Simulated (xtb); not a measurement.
# CH6BClSi (SMILES B[SiH2]CCl): GFN2-xTB

Aim: the solvation energy at fixed shape (GBSA, dmso) of CH6BClSi at GFN2-xTB, from 2 runs. 

The calculation is run with xtb 6.7.1.

4 further runs of the same task are left out: 1 that didn't finish, 3 set aside as unsound or not needed.

## Step 1: The structure to begin with

CH6BClSi has 10 atoms, charge 0, and is taken as a singlet. As SMILES, `B[SiH2]CCl`. Geometry: optimised at GFN2-xTB. This is one conformer, not always the lowest.

Bond lengths: B1–Si2 1.959 Å, Si2–C3 1.927 Å, C3–Cl4 1.790 Å, B1–H5 1.169 Å, B1–H6 1.171 Å, Si2–H7 1.473 Å, Si2–H8 1.478 Å, C3–H9 1.087 Å, C3–H10 1.086 Å. Some angles: B1–Si2–C3 108.9°, Si2–C3–Cl4 108.6°, B1–Si2–H7 118.1°, B1–Si2–H8 116.1°, C3–Si2–H7 103.9°, C3–Si2–H8 103.4°, Si2–B1–H5 121.9°, Si2–B1–H6 121.2°, Si2–C3–H9 112.9°, Si2–C3–H10 113.6°.

## Step 2: Energy and gradient at GFN2-xTB

File start.xyz:

```xyz
10

B     -0.777510     1.598400    -0.260410
Si    -0.739870    -0.351200    -0.070950
C      1.091330    -0.926500     0.103620
Cl     1.849750    -0.013850     1.444060
H     -1.444400     2.273480     0.423120
H     -0.131440     2.142340    -1.071510
H     -1.412110    -0.948980     1.095000
H     -1.233940    -1.126060    -1.227910
H      1.686480    -0.719270    -0.782370
H      1.194910    -1.979440     0.350330
```

Started as:

```bash
$ xtb start.xyz --grad --json --gfn2 --uhf 0 -P 1 > out.txt
```

Standard output:

```text
* xtb version 6.7.1
[...]
          :  # basis functions                  34          :
[...]
          :  # electrons                        24          :
[...]
          :  Hamiltonian                  GFN2-xTB          :
[...]
          :  net charge                          0          :
          :  unpaired electrons                  0          :
[...]
   *** convergence criteria satisfied after 16 iterations ***
[...]
         ::                     SUMMARY                     ::
         :::::::::::::::::::::::::::::::::::::::::::::::::::::
         :: total energy             -12.673521970225 Eh    ::
         :: gradient norm              0.000847707895 Eh/a0 ::
         :: HOMO-LUMO gap              2.390772734516 eV    ::
         ::.................................................::
         :: SCC energy               -12.770104179096 Eh    ::
         :: -> isotropic ES            0.031385363659 Eh    ::
         :: -> anisotropic ES          0.001025843667 Eh    ::
         :: -> anisotropic XC          0.001204243751 Eh    ::
         :: -> dispersion             -0.005918846003 Eh    ::
         :: repulsion energy           0.096582208871 Eh    ::
         :: add. restraining           0.000000000000 Eh    ::
         :: total charge              -0.000000000000 e     ::
         :::::::::::::::::::::::::::::::::::::::::::::::::::::
[...]
        12        2.0000           -0.3886867             -10.5767 (HOMO)
        13                         -0.3008275              -8.1859 (LUMO)
[...]
     #   Z          covCN         q      C6AA      α(0)
     1   5 B        2.816     0.183    18.514     7.188
     2  14 Si       3.727     0.403    99.455    19.092
     3   6 C        3.607    -0.081    22.617     6.872
     4  17 Cl       0.976    -0.251   107.140    15.836
     5   1 H        0.939    -0.078     4.840     3.440
     6   1 H        0.939    -0.073     4.687     3.385
     7   1 H        0.916    -0.085     5.079     3.525
     8   1 H        0.914    -0.097     5.454     3.653
     9   1 H        0.925     0.037     2.495     2.470
    10   1 H        0.925     0.042     2.423     2.434
[...]
     #   Z sym  total        # sym  WBO       # sym  WBO       # sym  WBO
 ---------------------------------------------------------------------------
     1   5 B    3.030 --     5 H    0.994     6 H    0.990     2 Si   0.913
     2  14 Si   3.555 --     1 B    0.913     7 H    0.901     8 H    0.888
                             3 C    0.836
     3   6 C    3.863 --     9 H    0.994    10 H    0.993     4 Cl   0.950
                             2 Si   0.836
     4  17 Cl   0.985 --     3 C    0.950
     5   1 H    0.994 --     1 B    0.994
     6   1 H    0.995 --     1 B    0.990
     7   1 H    0.993 --     2 Si   0.901
     8   1 H    0.991 --     2 Si   0.888
     9   1 H    0.999 --     3 C    0.994
    10   1 H    0.998 --     3 C    0.993
 ---------------------------------------------------------------------------
[...]
molecular dipole:
                 x           y           z       tot (Debye)
 q only:       -0.981      -0.044      -0.739
   full:       -0.499       0.142      -0.629       2.073
molecular quadrupole (traceless):
[...]
          | TOTAL ENERGY              -12.673521970225 Eh   |
          | GRADIENT NORM               0.000847707895 Eh/α |
          | HOMO-LUMO GAP               2.390772734516 eV   |
           -------------------------------------------------
[...]
```

Standard error:

```text
normal termination of xtb
```

Wall time 0.029 s (1 thread of Intel Xeon 6975P-C (Granite Rapids), shared host).

## Step 3: Energy and forces at GFN2-xTB (GBSA dmso)

File xcontrol:

```
$scc
   guess=goedecker
$end
```

File coord:

```
$coord
     -1.469280959158      3.020538237602     -0.492103580114  b
     -1.398151667827     -0.663671814969     -0.134076068542  si
      2.062314811588     -1.750831254466      0.195813421034  c
      3.495520899027     -0.026172706826      2.728877907527  cl
     -2.729520414409      4.296254549814      0.799580917852  h
     -0.248385601821      4.048435865831     -2.024860439798  h
     -2.668501157845     -1.793312297747      2.069250106465  h
     -2.331808654221     -2.127944999896     -2.320413605689  h
      3.186985314659     -1.359223309660     -1.478465028123  h
      2.258052643577     -3.740599480129      0.662027753240  h
$end
```

Started as:

```bash
$ xtb coord --gfn2 -I xcontrol --grad --gbsa dmso > coord.out
```

Standard output (excerpt; [...] marks lines left out):

```text
* xtb version 6.7.1
[...]
      * Solvation model:               GBSA
        Solvent                        dmso
[...]
        Solvent mass                       7.8130E+01 g/mol
[...]
          :  # basis functions                  34          :
[...]
          :  # electrons                        24          :
[...]
          :  Hamiltonian                  GFN2-xTB          :
[...]
          :  net charge                          0          :
          :  unpaired electrons                  0          :
[...]
   *** convergence criteria satisfied after 15 iterations ***
[...]
         ::                     SUMMARY                     ::
         :::::::::::::::::::::::::::::::::::::::::::::::::::::
         :: total energy             -12.680885543203 Eh    ::
         :: total w/o Gsasa/hb       -12.674986269391 Eh    ::
         :: gradient norm              0.004134871458 Eh/a0 ::
         :: HOMO-LUMO gap              2.492708955611 eV    ::
         ::.................................................::
         :: SCC energy               -12.777467752071 Eh    ::
         :: -> isotropic ES            0.034185770969 Eh    ::
         :: -> anisotropic ES          0.000619681295 Eh    ::
         :: -> anisotropic XC          0.001313007344 Eh    ::
         :: -> dispersion             -0.005919187023 Eh    ::
         :: -> Gsolv                  -0.007669589213 Eh    ::
         ::    -> Gelec               -0.001770315401 Eh    ::
         ::    -> Gsasa               -0.009485647136 Eh    ::
         ::    -> Ghb                 -0.001575364821 Eh    ::
         ::    -> Gshift               0.005161738145 Eh    ::
[...]
        12        2.0000           -0.3932905             -10.7020 (HOMO)
        13                         -0.3016851              -8.2093 (LUMO)
[...]
molecular dipole:
                 x           y           z       tot (Debye)
 q only:       -1.017      -0.116      -0.851
   full:       -0.513       0.117      -0.673       2.173
molecular quadrupole (traceless):
[...]
          | TOTAL ENERGY              -12.680885543203 Eh   |
          | GRADIENT NORM               0.004134871458 Eh/α |
          | HOMO-LUMO GAP               2.492708955611 eV   |
           -------------------------------------------------
[...]
```

Standard error:

```text
normal termination of xtb
```

It took 0.029 s on 1 thread of Intel Xeon 6975P-C (Granite Rapids), shared host.

## Step 4: Summary of results

At GFN2-xTB:

```
                                        quantity          value
                         gas phase: total energy   -12.67352 Eh
                        gas phase: dipole moment         2.07 D
                          gas phase: HOMO energy      -10.58 eV
                          gas phase: LUMO energy       -8.19 eV
                        gas phase: HOMO–LUMO gap        2.39 eV
                    gas phase: dispersion energy  -15.54 kJ/mol
             gas phase: largest force on an atom     0.028 eV/Å
       gas phase: mean polarisability (D4 model)     67.9 bohr³
                        GBSA, dmso: total energy   -12.68089 Eh
                       GBSA, dmso: dipole moment         2.17 D
                         GBSA, dmso: HOMO energy      -10.70 eV
                         GBSA, dmso: LUMO energy       -8.21 eV
                       GBSA, dmso: HOMO–LUMO gap        2.49 eV
                   GBSA, dmso: dispersion energy  -15.54 kJ/mol
          GBSA, dmso: solvent term in the energy   -20.1 kJ/mol
            GBSA, dmso: largest force on an atom     0.136 eV/Å
      GBSA, dmso: mean polarisability (D4 model)     67.9 bohr³
energy change from gas to solvent at fixed shape      -0.200 eV
```

In words: The solvent model (GBSA, dmso) lowers the energy by 0.20 eV (−4.6 kcal/mol) at the same shape. Mulliken charges (gas phase) run from -0.25 on Cl4 to +0.40 on Si2. Mulliken charges (GBSA, dmso) run from -0.28 on Cl4 to +0.41 on Si2.
